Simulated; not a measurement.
# GePbSe2: short molecular dynamics of a 16-atom cell, part 2 of 2

How do the atoms of GePbSe2 (ordering on rocksalt) move when started on their sites? Runs: r2SCAN, 40 steps of 2 fs under a Langevin thermostat and barostat at 1700 K; PBE, 20 steps of 3 fs under a Nosé-Hoover thermostat at 800 K. The cell is a 2×2×1 supercell of the structure relaxed with r2SCAN.

Plane waves. The steps go on from the part before.

## 5. Run 2: PBE

File input.yaml:

```yaml
crystal:
  lattice:
    - [8.389961324, 0.0, 0.0]
    - [0.0, 8.389961324, 0.0]
    - [0.0, 0.0, 5.9453812548]
  atoms:
    - { symbol: Ge, position: [0.0, 0.0, 0.0] }
    - { symbol: Se, position: [0.0, 0.0, 0.5] }
    - { symbol: Pb, position: [0.25, 0.25, 0.5] }
    - { symbol: Se, position: [0.25, 0.25, 0.0] }
    - { symbol: Ge, position: [0.0, 0.5, 0.0] }
    - { symbol: Se, position: [0.0, 0.5, 0.5] }
    - { symbol: Pb, position: [0.25, 0.75, 0.5] }
    - { symbol: Se, position: [0.25, 0.75, 0.0] }
    - { symbol: Ge, position: [0.5, 0.0, 0.0] }
    - { symbol: Se, position: [0.5, 0.0, 0.5] }
    - { symbol: Pb, position: [0.75, 0.25, 0.5] }
    - { symbol: Se, position: [0.75, 0.25, 0.0] }
    - { symbol: Ge, position: [0.5, 0.5, 0.0] }
    - { symbol: Se, position: [0.5, 0.5, 0.5] }
    - { symbol: Pb, position: [0.75, 0.75, 0.5] }
    - { symbol: Se, position: [0.75, 0.75, 0.0] }
kpoints:
  mp_grid: { grid: [2, 2, 2] }
hamiltonian:
  xc: pbe
scf:
  occupations: { method: fermi_dirac, width: 0.069 }
md:
  ensemble: nvt_nose_hoover
  temperature: 800
  timestep: 3.0
  n_steps: 20
  initial_velocities: maxwell_boltzmann
  seed: 8153
```

Run with:

```sh
$ dft run input.yaml --threads 4 --pin off --max-ram 3686MiB --backend cpu --events-out ev --progress --plain --runs-dir out
```

Output, cut to the lines that bear on the results:

```text
Warning: md: disabling space-group detection — thermal motion breaks the input geometry's symmetry, so no spatial operation reduces the k-mesh or symmetrises the density; time reversal is kept, so that k and −k are solved as one point where they differ and the mesh holds both, and exact [...]
Warning: RAYON_NUM_THREADS=4 ignored (pool sized by the plan → 4); use --threads N
[...]
Pseudopotentials: kind: paw
Pseudopotential: Ge, paw, valence charge 14, recommended cutoff 420 eV (normal), Ge.paw
Pseudopotential: Se, paw, valence charge 16, recommended cutoff 420 eV (normal), Se.paw
Pseudopotential: Pb, paw, valence charge 14, recommended cutoff 420 eV (normal), Pb.paw
Functional definition: PBE
[...]
Crystal: 16 atoms, lattice volume = 418.504 Å³
Basis set: ecut = 420 eV, 8143 PW (Γ), exchange–correlation on 120×120×80 points (8 copies of the dense FFT grid, shifted against one another)
Bands: 144, of which v1, the nominal top of the filled ones, is band 120 counted from 1 (119 counted from 0)
Symmetry: 1 space group operations
k-points: 8
[...]
SCF iter   1: F=—  HF=-108561.648052 eV  |F-HF|=—  |Δ(HF+E_count)|=         —  Δρ=3.49e-3  dr2=7.15e-2  ethr=1.77e-3  ⟨swp⟩=5.9  Hψ=4088  notcnv=0  defer=5
[...]
md step     0: t =     0.00 fs  T =   800.0 K  F+E_penalty+E_count = -108561.62342254 eV  E_kin = 1.551120 eV  conserved = -108560.07230255 eV  (8 SCF iters)
[...]
md step     6: t =    18.00 fs  T =   773.7 K  F+E_penalty+E_count = -108561.57226772 eV  E_kin = 1.500221 eV  conserved = -108560.07232678 eV  (3 SCF iters)
[...]
md step     7: t =    21.00 fs  T =   764.8 K  F+E_penalty+E_count = -108561.55471128 eV  E_kin = 1.482890 eV  conserved = -108560.07233141 eV  (3 SCF iters)
[...]
SCF iter   2: F=—  HF=-108561.535121 eV  |F-HF|=—  |Δ(HF+E_count)|=   1.76e-6  Δρ=4.07e-6  dr2=1.86e-7  ethr=5.55e-10  ⟨swp⟩=2.0  Hψ=1849  notcnv=0  defer=94
```

## 6. The output, continued: nvt_nose_hoover at 800 K

The log, continued, cut to the lines that bear on the results:

```text
SCF iter   3: F=-108561.535121 eV  HF=-108561.535121 eV  |F-HF|=1.18e-9  |Δ(HF+E_count)|=   5.74e-8  Δρ=1.06e-6  dr2=5.43e-9  ethr=6.67e-12  ⟨swp⟩=3.0  Hψ=5047  notcnv=0
[...]
md step     8: t =    24.00 fs  T =   754.9 K  F+E_penalty+E_count = -108561.53512133 eV  E_kin = 1.463645 eV  conserved = -108560.07233378 eV  (3 SCF iters)
[...]
md step    11: t =    33.00 fs  T =   721.3 K  F+E_penalty+E_count = -108561.46785538 eV  E_kin = 1.398438 eV  conserved = -108560.07231827 eV  (4 SCF iters)
[...]
md step    14: t =    42.00 fs  T =   687.9 K  F+E_penalty+E_count = -108561.39887869 eV  E_kin = 1.333714 eV  conserved = -108560.07228218 eV  (3 SCF iters)
[...]
md step    17: t =    51.00 fs  T =   663.4 K  F+E_penalty+E_count = -108561.34419784 eV  E_kin = 1.286231 eV  conserved = -108560.07230021 eV  (3 SCF iters)
[...]
SCF converged after 8 iterations
Free energy (F): -108561.314463 eV
[...]
E sigma→0 (E₀):  -108561.309959 eV
Entropy (-TS):   -0.009009 eV (-0.563 meV/atom)
Fermi energy:    9.003394 eV
[...]
--- Forces (eV/Å), atoms counted from 1 ---
  atom   1  Ge    -0.07483398    -0.65159871     0.49728379
  atom   2  Se    -0.64182552    -0.02190446     0.18331745
  atom   3  Pb    -0.09164656     0.15974538     1.18828817
  atom   4  Se     0.09673758     0.66217842    -1.54543380
  atom   5  Ge     0.02247153    -0.08637164     0.39905360
  atom   6  Se    -0.17844412     0.60088913     0.29534938
  atom   7  Pb     0.08211959    -0.35563434     0.22216946
  atom   8  Se     0.05264746     0.20727647    -0.54992384
[...]
--- MD trajectory: 20 steps, t = 0.0 → 60.0 fs ---
  final state: T = 653.7 K   F+E_penalty+E_count = -108561.31446329 eV   E_kin = 1.267385 eV
  conserved energy: peak-to-peak 1.099e-4 eV (6.869e-6 eV/atom) over 60.0 fs
```

It took 97 s on 4 threads of Arm Neoverse V2, shared host; peak memory 1.8 GiB.

## 7. What the atoms did

Every step; energies are changes from step 0; msd is the mean square displacement from the start, the centre of mass held:

```csv
time (fs),T (K),potential energy change (meV/atom),conserved energy change (meV/atom),msd Ge (Å²),msd Se (Å²),msd Pb (Å²)
0.0,800,0.0,0.00,0.000,0.000,0.000
3.0,799,0.1,0.00,0.000,0.000,0.000
6.0,797,0.4,0.00,0.001,0.001,0.000
9.0,793,0.8,0.00,0.003,0.002,0.000
12.0,788,1.4,0.00,0.005,0.003,0.001
15.0,782,2.2,0.00,0.009,0.005,0.001
18.0,774,3.2,0.00,0.012,0.007,0.002
21.0,765,4.3,0.00,0.017,0.010,0.002
24.0,755,5.5,0.00,0.022,0.013,0.003
27.0,744,6.8,0.00,0.029,0.016,0.003
30.0,733,8.3,0.00,0.036,0.019,0.004
33.0,721,9.7,0.00,0.043,0.023,0.005
36.0,710,11.2,0.00,0.052,0.027,0.006
39.0,698,12.6,0.00,0.062,0.031,0.007
42.0,688,14.0,0.00,0.072,0.035,0.008
45.0,678,15.3,0.00,0.083,0.039,0.009
48.0,670,16.5,0.00,0.095,0.043,0.010
51.0,663,17.5,0.00,0.108,0.048,0.011
54.0,658,18.3,0.00,0.121,0.052,0.012
57.0,655,18.9,0.00,0.135,0.056,0.013
60.0,654,19.3,-0.01,0.150,0.061,0.014
```

time (fs), T (K) and a bar:
```
      0.0        800 ##############################
      3.0        799 ##############################
      6.0        797 #############################
      9.0        793 #############################
     12.0        788 ############################
     15.0        782 ##########################
     18.0        774 #########################
     21.0        765 #######################
     24.0        755 #####################
     27.0        744 ###################
     30.0        733 ################
     33.0        721 ##############
     36.0        710 ###########
     39.0        698 #########
     42.0        688 #######
     45.0        678 #####
     48.0        670 ###
     51.0        663 ##
     54.0        658 #
     57.0        655 
     60.0        654
```

Pair distribution over the second half of the run:

```csv
r (Å),g Ge–Se,g Se–Pb
0.68,0.00,0.00
0.84,0.00,0.00
1.00,0.00,0.00
1.16,0.00,0.00
1.32,0.00,0.00
1.48,0.00,0.00
1.64,0.00,0.00
1.80,0.00,0.00
1.96,0.00,0.00
2.12,0.00,0.00
2.28,0.00,0.00
2.44,0.39,0.00
2.60,1.03,0.70
2.76,4.52,2.37
2.92,5.55,8.88
```

## 8. Positions and forces

Extended XYZ, with forces in eV/Å:

```xyz
16
Lattice="8.390 0.000 0.000 0.000 8.390 0.000 0.000 0.000 5.945" Properties=species:S:1:pos:R:3:forces:R:3 pbc="T T T" time_fs=9.0 T=793 dE=0.0131
Ge    0.010    0.013   -0.013    0.016   -0.132    0.112
Se    0.034    0.003    2.931   -0.118   -0.012   -0.001
Pb    2.105    2.093    2.950    0.005    0.016    0.111
Se    2.086    2.100    0.050    0.016    0.128   -0.207
Ge   -0.026    4.179   -0.048    0.003   -0.047   -0.042
Se    0.008    4.159    2.973   -0.049    0.186    0.134
Pb    2.091    6.291    2.986    0.017   -0.055    0.012
Se    2.087    6.329    0.031    0.006    0.064   -0.072
Ge    4.205   -0.016    0.083   -0.024   -0.098    0.145
Se    4.179    0.022    2.981    0.117   -0.172   -0.204
Pb    6.280    2.101    2.953    0.058   -0.072    0.102
Se    6.275    2.095    0.048   -0.004    0.154   -0.198
Ge    4.176    4.166    0.011    0.002   -0.058    0.108
Se    4.217    4.197    2.950   -0.039    0.041   -0.052
Pb    6.305    6.288    2.967    0.006    0.018   -0.033
Se    6.304    6.327   -0.014   -0.011    0.039    0.084
16
Lattice="8.390 0.000 0.000 0.000 8.390 0.000 0.000 0.000 5.945" Properties=species:S:1:pos:R:3:forces:R:3 pbc="T T T" time_fs=21.0 T=765 dE=0.0687
Ge    0.023    0.029   -0.028    0.026   -0.309    0.256
Se    0.077    0.008    2.876   -0.277   -0.035    0.005
Pb    2.116    2.087    2.920   -0.011    0.062    0.343
Se    2.071    2.105    0.113    0.040    0.299   -0.563
Ge   -0.060    4.157   -0.113    0.005   -0.099   -0.092
Se    0.017    4.114    2.976   -0.104    0.403    0.305
Pb    2.084    6.289    3.004    0.034   -0.138    0.040
Se    2.072    6.379    0.071    0.014    0.147   -0.177
Ge    4.218   -0.038    0.196   -0.063   -0.207    0.249
Se    4.159    0.048    2.990    0.269   -0.407   -0.409
Pb    6.264    2.105    2.928    0.156   -0.159    0.304
Se    6.251    2.095    0.107    0.000    0.339   -0.518
Ge    4.150    4.125    0.029   -0.006   -0.146    0.270
Se    4.247    4.199    2.920   -0.102    0.117   -0.126
Pb    6.321    6.282    2.960    0.024    0.029   -0.061
Se    6.319    6.375   -0.031   -0.005    0.103    0.175
16
Lattice="8.390 0.000 0.000 0.000 8.390 0.000 0.000 0.000 5.945" Properties=species:S:1:pos:R:3:forces:R:3 pbc="T T T" time_fs=30.0 T=733 dE=0.1322
Ge    0.033    0.037   -0.036    0.019   -0.438    0.351
Se    0.106    0.011    2.835   -0.391   -0.051    0.023
Pb    2.124    2.083    2.899   -0.032    0.109    0.586
Se    2.060    2.112    0.154    0.062    0.424   -0.888
Ge   -0.086    4.139   -0.163    0.006   -0.122   -0.097
Se    0.024    4.084    2.982   -0.136    0.526    0.411
Pb    2.078    6.286    3.018    0.046   -0.202    0.074
Se    2.062    6.418    0.098    0.017    0.197   -0.268
Ge    4.228   -0.058    0.284   -0.098   -0.257    0.181
Se    4.148    0.063    2.992    0.372   -0.575   -0.441
Pb    6.252    2.108    2.910    0.243   -0.220    0.510
Se    6.234    2.099    0.147    0.007    0.452   -0.806
Ge    4.130    4.093    0.045   -0.015   -0.212    0.391
Se    4.268    4.203    2.895   -0.159    0.182   -0.175
Pb    6.333    6.277    2.954    0.043    0.034   -0.068
Se    6.330    6.411   -0.042    0.016    0.155    0.217
16
Lattice="8.390 0.000 0.000 0.000 8.390 0.000 0.000 0.000 5.945" Properties=species:S:1:pos:R:3:forces:R:3 pbc="T T T" time_fs=39.0 T=698 dE=0.2024
Ge    0.043    0.040   -0.040    0.001   -0.554    0.427
Se    0.131    0.013    2.794   -0.494   -0.059    0.055
Pb    2.132    2.079    2.881   -0.054    0.150    0.850
Se    2.050    2.123    0.186    0.086    0.536   -1.211
Ge   -0.112    4.120   -0.214    0.007   -0.132   -0.044
Se    0.028    4.060    2.992   -0.161    0.606    0.473
Pb    2.072    6.283    3.032    0.057   -0.262    0.116
Se    2.051    6.459    0.124    0.020    0.233   -0.363
Ge    4.236   -0.080    0.373   -0.138   -0.273   -0.066
Se    4.140    0.073    2.989    0.452   -0.717   -0.317
Pb    6.241    2.109    2.894    0.332   -0.278    0.732
Se    6.216    2.107    0.178    0.013    0.539   -1.103
Ge    4.111    4.059    0.065   -0.019   -0.270    0.491
Se    4.287    4.208    2.869   -0.222    0.243   -0.212
Pb    6.345    6.273    2.947    0.065    0.037   -0.067
Se    6.342    6.449   -0.051    0.054    0.202    0.237
16
Lattice="8.390 0.000 0.000 0.000 8.390 0.000 0.000 0.000 5.945" Properties=species:S:1:pos:R:3:forces:R:3 pbc="T T T" time_fs=51.0 T=663 dE=0.2792
Ge    0.057    0.035   -0.038   -0.038   -0.655    0.489
Se    0.158    0.015    2.740   -0.597   -0.050    0.117
Pb    2.142    2.075    2.861   -0.080    0.176    1.124
Se    2.038    2.146    0.211    0.107    0.643   -1.510
Ge   -0.146    4.093   -0.283    0.012   -0.120    0.147
Se    0.032    4.037    3.012   -0.179    0.637    0.439
Pb    2.065    6.277    3.051    0.071   -0.326    0.179
Se    2.038    6.517    0.152    0.028    0.246   -0.481
Ge    4.244   -0.114    0.491   -0.181   -0.248   -0.706
Se    4.136    0.075    2.982    0.498   -0.823    0.140
Pb    6.229    2.110    2.877    0.442   -0.351    0.962
Se    6.193    2.126    0.203    0.006    0.606   -1.411
Ge    4.084    4.009    0.101    0.003   -0.308    0.545
Se    4.309    4.219    2.831   -0.308    0.297   -0.222
Pb    6.362    6.268    2.939    0.096    0.039   -0.056
Se    6.358    6.504   -0.059    0.120    0.239    0.243
16
Lattice="8.390 0.000 0.000 0.000 8.390 0.000 0.000 0.000 5.945" Properties=species:S:1:pos:R:3:forces:R:3 pbc="T T T" time_fs=60.0 T=654 dE=0.3090
Ge    0.067    0.023   -0.031   -0.075   -0.652    0.497
Se    0.171    0.016    2.700   -0.642   -0.022    0.183
Pb    2.149    2.073    2.851   -0.092    0.160    1.188
Se    2.030    2.171    0.212    0.097    0.662   -1.545
Ge   -0.171    4.070   -0.333    0.022   -0.086    0.399
Se    0.033    4.027    3.033   -0.178    0.601    0.295
Pb    2.060    6.272    3.066    0.082   -0.356    0.222
Se    2.028    6.564    0.167    0.053    0.207   -0.550
Ge    4.248   -0.143    0.571   -0.194   -0.200   -1.382
Se    4.139    0.067    2.977    0.475   -0.819    0.682
Pb    6.222    2.108    2.868    0.504   -0.399    1.017
Se    6.176    2.148    0.205   -0.010    0.607   -1.503
Ge    4.064    3.967    0.134    0.050   -0.268    0.469
Se    4.322    4.230    2.800   -0.370    0.299   -0.164
Pb    6.375    6.264    2.932    0.116    0.039   -0.046
Se    6.372    6.547   -0.062    0.161    0.226    0.238
```

## 9. Outcome

What follows sums up all 2 parts. Changes of volume or cell count from the first structure of part 1.

| quantity | value |
| --- | --- |
| run 1: length | 29 steps of 2 fs, cut short |
| run 1: temperature, first and last step | 1594 and 1087 K |
| run 1: temperature, second half | mean 1435 K, from 1087 to 1758 K |
| run 1: potential energy, second half | +16 meV/atom from this run's first step |
| run 1: largest change of the conserved energy | 0.06 meV/atom |
| run 1: volume, first and last step | 26.16 and 27.31 Å³/atom |
| run 1: mean square displacement, second half | Ge 0.097, Se 0.094, Pb 0.029 Å² |
| run 2: length | 20 steps of 3 fs |
| run 2: temperature, first and last step | 800 and 654 K |
| run 2: temperature, second half | mean 684 K, from 654 to 733 K |
| run 2: potential energy, second half | +15 meV/atom from this run's first step |
| run 2: largest change of the conserved energy | 0.01 meV/atom |
| run 2: mean square displacement, second half | Ge 0.087, Se 0.039, Pb 0.009 Å² |

In words: Run 1: The conserved energy strays from its start by at most 0.06 meV/atom, under 0.1 % of the mean kinetic energy, which is good for a step of 2 fs. No atom gets farther than 0.60 Å from its start, with the drift of the whole removed, against a typical distance of 3.0 Å between sites at the start. The volume changes by +4.4 % from first to last step, and is still moving at the end, so it is no equilibrium value. Run 2: Against a set 800 K the second half averages 684 K, going from 733 to 654 K over that half; 15 meV/atom has gone into potential energy, and a thermostat that acts over some 100 fs has not made it up in 60 fs. The conserved energy strays from its start by at most 0.01 meV/atom, under 0.1 % of the mean kinetic energy, so a step of 3 fs is short enough over this time. The farthest move is 0.59 Å, against a mean nearest distance of 3.0 Å at the start: no atom has changed site so far. A run of 60 fs with 16 atoms shows the motion but fixes no equilibrium value.
